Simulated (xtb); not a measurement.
# C2H6FNSi (SMILES [H]/N=C/C[SiH2]F): GFN1-xTB, part 2 of 2

xtb 6.7.1. Earlier steps stand in the parts before.

**3. The doublet cation**

The input, input.xyz:

```xyz
11
C2H6FNSi
N     -1.51702000    -0.36057000     1.45663000
C     -0.47149000     0.24562000     1.11497000
C      0.59135000    -0.45014000     0.35219000
Si     0.46833000    -0.01153000    -1.50062000
F      0.50439000     1.59679000    -1.60712000
H     -2.20353000     0.19627000     1.95954000
H     -0.27085000     1.30805000     1.31621000
H      0.47747000    -1.52507000     0.47884000
H      1.56915000    -0.15124000     0.73125000
H      1.65574000    -0.45113000    -2.21704000
H     -0.80353000    -0.39705000    -2.08484000
```

Run with:

```sh
xtb --chrg 1 --uhf 1 --gfn 1 --grad -- input.xyz > xtb.out
```

What it wrote:

```text
* xtb version 6.7.1
   ID    Z sym.   atoms
    1    7 N      1
    2    6 C      2, 3
    3   14 Si     4
    4    9 F      5
    5    1 H      6-11

           -------------------------------------------------
          |                Calculation Setup                |
           -------------------------------------------------

          program call               : xtb --chrg 1 --uhf 1 --gfn 1 --grad -- input.xyz
          coordinate file            : input.xyz
          omp threads                :                     1

           -------------------------------------------------
          |                 G F N 1 - x T B                 |
           -------------------------------------------------

      * Hamiltonian:
        H0-scaling (s, p, d)           1.850000    2.250000    2.000000
        zeta-weighting                 0.000000
      * Dispersion:
        s8                             2.400000
        a1                             0.630000
        a2                             5.000000
        s9                             0.000000
      * Repulsion:
        kExp                           1.500000
        rExp                           1.000000
      * Coulomb:
        alpha                          2.000000
        third order                    atomic
        anisotropic                    false
      * Halogen bond correction:
        rad-scale                      1.300000
        damping                        0.440000

          ...................................................
          :                      SETUP                      :
          :.................................................:
          :  # basis functions                  38          :
          :  # atomic orbitals                  37          :
          :  # shells                           23          :
          :  # electrons                        29          :
          :  # halogen bonds                     0          :
          :  max. iterations                   250          :
          :  Hamiltonian                  GFN1-xTB          :
          :  restarted?                      false          :
          :  GBSA solvation                  false          :
          :  PC potential                    false          :
          :  electronic temp.          300.0000000     K    :
          :  accuracy                    1.0000000          :
          :  -> integral cutoff          0.2500000E+02      :
          :  -> integral neglect         0.1000000E-07      :
          :  -> SCF convergence          0.1000000E-05 Eh   :
          :  -> wf. convergence          0.2000000E-04 e    :
          :  Broyden damping             0.4000000          :
          :  net charge                          1          :
          :  unpaired electrons                  1          :
          ...................................................

 iter      E             dE          RMSdq      gap      omega  full diag
   1    -17.2579416 -0.172579E+02  0.746E+00    4.48       0.0  T
   2    -17.2619363 -0.399477E-02  0.478E+00    3.75       1.0  T
   3    -17.2061253  0.558111E-01  0.357E+00    3.95       1.0  T
   4    -17.3211626 -0.115037E+00  0.982E-01    4.42       1.0  T
   5    -17.3266019 -0.543936E-02  0.866E-01    4.20       1.0  T
   6    -17.3429740 -0.163721E-01  0.167E-01    4.32       1.0  T
   7    -17.3430905 -0.116521E-03  0.136E-01    4.31       1.0  T
   8    -17.3417571  0.133342E-02  0.245E-01    4.33       1.0  T
   9    -17.3429660 -0.120893E-02  0.142E-01    4.30       1.0  T
  10    -17.3434596 -0.493584E-03  0.254E-02    4.32       1.2  T
  11    -17.3434593  0.327936E-06  0.222E-02    4.31       1.4  T
  12    -17.3434490  0.103325E-04  0.305E-02    4.32       1.0  T
  13    -17.3434677 -0.187323E-04  0.608E-03    4.31       5.0  T
  14    -17.3434686 -0.886410E-06  0.141E-03    4.32      21.5  T
  15    -17.3434686 -0.392265E-07  0.587E-04    4.32      51.3  T
  16    -17.3434686 -0.913441E-08  0.787E-05    4.32     383.3  T
  17    -17.3434686 -0.990603E-10  0.173E-05    4.32    1744.4  T

   *** convergence criteria satisfied after 17 iterations ***

         #    Occupation            Energy/Eh            Energy/eV
      -------------------------------------------------------------
         1        2.0000           -1.0332336             -28.1157
       ...           ...                  ...                  ...
         9        2.0000           -0.7355957             -20.0166
        10        2.0000           -0.7317069             -19.9108
        11        2.0000           -0.7161685             -19.4879
        12        2.0000           -0.7076724             -19.2567
        13        1.9992           -0.6541569             -17.8005
        14        1.9399           -0.6499683             -17.6865
        15        1.0608           -0.6447551             -17.5447 (HOMO)
        16                         -0.4861782             -13.2296 (LUMO)
        17                         -0.3790428             -10.3143
        18                         -0.3726992             -10.1417
        19                         -0.3243951              -8.8272
        20                         -0.3117699              -8.4837
       ...                                ...                  ...
        37                          1.2012380              32.6873
      -------------------------------------------------------------
                  HL-Gap            0.1585769 Eh            4.3151 eV
             Fermi-level           -0.6064109 Eh          -16.5013 eV

 SCC (total)                   0 d,  0 h,  0 min,  0.018 sec
 SCC setup                      ...        0 min,  0.000 sec (  0.610%)
 Dispersion                     ...        0 min,  0.000 sec (  0.293%)
 classical contributions        ...        0 min,  0.000 sec (  0.130%)
 integral evaluation            ...        0 min,  0.004 sec ( 21.604%)
 iterations                     ...        0 min,  0.006 sec ( 34.915%)
 molecular gradient             ...        0 min,  0.007 sec ( 40.934%)
 printout                       ...        0 min,  0.000 sec (  1.337%)

         :::::::::::::::::::::::::::::::::::::::::::::::::::::
         ::                     SUMMARY                     ::
         :::::::::::::::::::::::::::::::::::::::::::::::::::::
         :: total energy             -17.178658390560 Eh    ::
         :: gradient norm              0.059332332919 Eh/a0 ::
         :: HOMO-LUMO gap              4.315097554597 eV    ::
         ::.................................................::
         :: SCC energy               -17.343468636039 Eh    ::
         :: -> electrostatic           0.114977604281 Eh    ::
         :: repulsion energy           0.168357927976 Eh    ::
         :: dispersion energy         -0.003547682498 Eh    ::
         :: halogen bond corr.         0.000000000000 Eh    ::
         :: add. restraining           0.000000000000 Eh    ::
         :: total charge               1.000000000000 e     ::
         :::::::::::::::::::::::::::::::::::::::::::::::::::::

           -------------------------------------------------
          |                Property Printout                |
           -------------------------------------------------

    * Orbital Energies and Occupations

         #    Occupation            Energy/Eh            Energy/eV
      -------------------------------------------------------------
         1        2.0000           -1.0332336             -28.1157
       ...           ...                  ...                  ...
         3        2.0000           -0.8690618             -23.6484
         4        2.0000           -0.8252818             -22.4571
         5        2.0000           -0.8055251             -21.9195
         6        2.0000           -0.7921081             -21.5544
         7        2.0000           -0.7447513             -20.2657
         8        2.0000           -0.7414505             -20.1759
         9        2.0000           -0.7355957             -20.0166
        10        2.0000           -0.7317069             -19.9108
        11        2.0000           -0.7161685             -19.4879
        12        2.0000           -0.7076724             -19.2567
        13        1.9992           -0.6541569             -17.8005
        14        1.9399           -0.6499683             -17.6865
        15        1.0608           -0.6447551             -17.5447 (HOMO)
        16                         -0.4861782             -13.2296 (LUMO)
        17                         -0.3790428             -10.3143
        18                         -0.3726992             -10.1417
        19                         -0.3243951              -8.8272
        20                         -0.3117699              -8.4837
        21                         -0.2910033              -7.9186
        22                         -0.2737280              -7.4485
        23                         -0.2491533              -6.7798
        24                         -0.2382226              -6.4824
        25                         -0.2302411              -6.2652
        26                         -0.2156954              -5.8694
       ...                                ...                  ...
        37                          1.2012380              32.6873
      -------------------------------------------------------------
                  HL-Gap            0.1585769 Eh            4.3151 eV
             Fermi-level           -0.6064109 Eh          -16.5013 eV

  Mulliken/CM5 charges         n(s)   n(p)   n(d)
     1N    -0.23530 -0.53239   1.529  3.706  0.000
     2C     0.22296  0.25842   1.055  2.722  0.000
     3C    -0.05985 -0.12131   1.074  2.986  0.000
     4Si    0.55127  0.30655   1.272  1.385  0.792
     5F    -0.18685 -0.16939   1.759  5.427  0.000
     6H     0.29219  0.47890   0.708  0.000  0.000
     7H     0.11539  0.17951   0.885  0.000  0.000
     8H     0.10815  0.17114   0.892  0.000  0.000
     9H     0.11554  0.17480   0.884  0.000  0.000
    10H     0.05767  0.14579   0.942  0.000  0.000
    11H     0.01883  0.10799   0.981  0.000  0.000

Wiberg/Mayer (AO) data.
largest (>0.10) Wiberg bond orders for each atom

 ---------------------------------------------------------------------------
     #   Z sym  total        # sym  WBO       # sym  WBO       # sym  WBO
 ---------------------------------------------------------------------------
     1   7 N    3.117 --     2 C    1.892     6 H    0.872     3 C    0.156
     2   6 C    3.933 --     1 N    1.892     3 C    1.036     7 H    0.892
     3   6 C    3.870 --     2 C    1.036     8 H    0.928     9 H    0.907
                             4 Si   0.748     1 N    0.156
     4  14 Si   4.080 --     5 F    1.347    11 H    0.886    10 H    0.823
                             3 C    0.748
     5   9 F    1.396 --     4 Si   1.347
     6   1 H    0.917 --     1 N    0.872
     7   1 H    0.972 --     2 C    0.892
     8   1 H    0.989 --     3 C    0.928
     9   1 H    0.987 --     3 C    0.907
    10   1 H    0.963 --     4 Si   0.823
    11   1 H    0.959 --     4 Si   0.886
 ---------------------------------------------------------------------------

Topologies differ in total number of bonds
Writing topology from bond orders to xtbtopo.mol

 dipole moment from electron density (au)
     X       Y       Z
   0.1167  -0.1537   0.5708  total (Debye):    1.531

           -------------------------------------------------
          | TOTAL ENERGY              -17.178658390560 Eh   |
          | GRADIENT NORM               0.059332332919 Eh/α |
          | HOMO-LUMO GAP               4.315097554597 eV   |
           -------------------------------------------------

------------------------------------------------------------------------
------------------------------------------------------------------------
 total:
 * wall-time:     0 d,  0 h,  0 min,  0.035 sec
 *  cpu-time:     0 d,  0 h,  0 min,  0.030 sec
 * ratio c/w:     0.856 speedup
 SCF:
 * wall-time:     0 d,  0 h,  0 min,  0.018 sec
 *  cpu-time:     0 d,  0 h,  0 min,  0.018 sec
 * ratio c/w:     1.000 speedup
```

Standard error:

```text
normal termination of xtb
```

Run time: 0.13 s. Hardware: 1 thread of AMD EPYC 7R13 (Zen 3), shared host.

**4. What came out**

What follows sums up all 2 parts.

At GFN1-xTB:

| quantity | value |
| --- | --- |
| singlet C2H6FNSi: total energy | -17.71211 Eh |
| singlet C2H6FNSi: dipole moment | 1.21 D |
| singlet C2H6FNSi: HOMO energy | -11.15 eV |
| singlet C2H6FNSi: LUMO energy | -6.82 eV |
| singlet C2H6FNSi: HOMO–LUMO gap | 4.33 eV |
| singlet C2H6FNSi: dispersion energy | -9.31 kJ/mol |
| singlet C2H6FNSi: largest force on an atom | 0.796 eV/Å |
| doublet cation: total energy | -17.17866 Eh |
| doublet cation: HOMO energy (partly filled) | -17.54 eV |
| doublet cation: LUMO energy | -13.23 eV |
| doublet cation: dispersion energy | -9.31 kJ/mol |
| doublet cation: largest force on an atom | 2.006 eV/Å |
| vertical ionisation energy (to the doublet cation) | 14.516 eV |

What this shows: The vertical ionisation energy comes to 14.52 eV (1401 kJ/mol). The largest force (singlet C2H6FNSi) is 0.80 eV/Å: the shape isn't a stationary point for this species at this level. No empirical shift is applied, and without it xTB methods put this difference several eV too high. Mulliken charges (singlet C2H6FNSi) run from -0.44 on N1 to +0.41 on Si4.
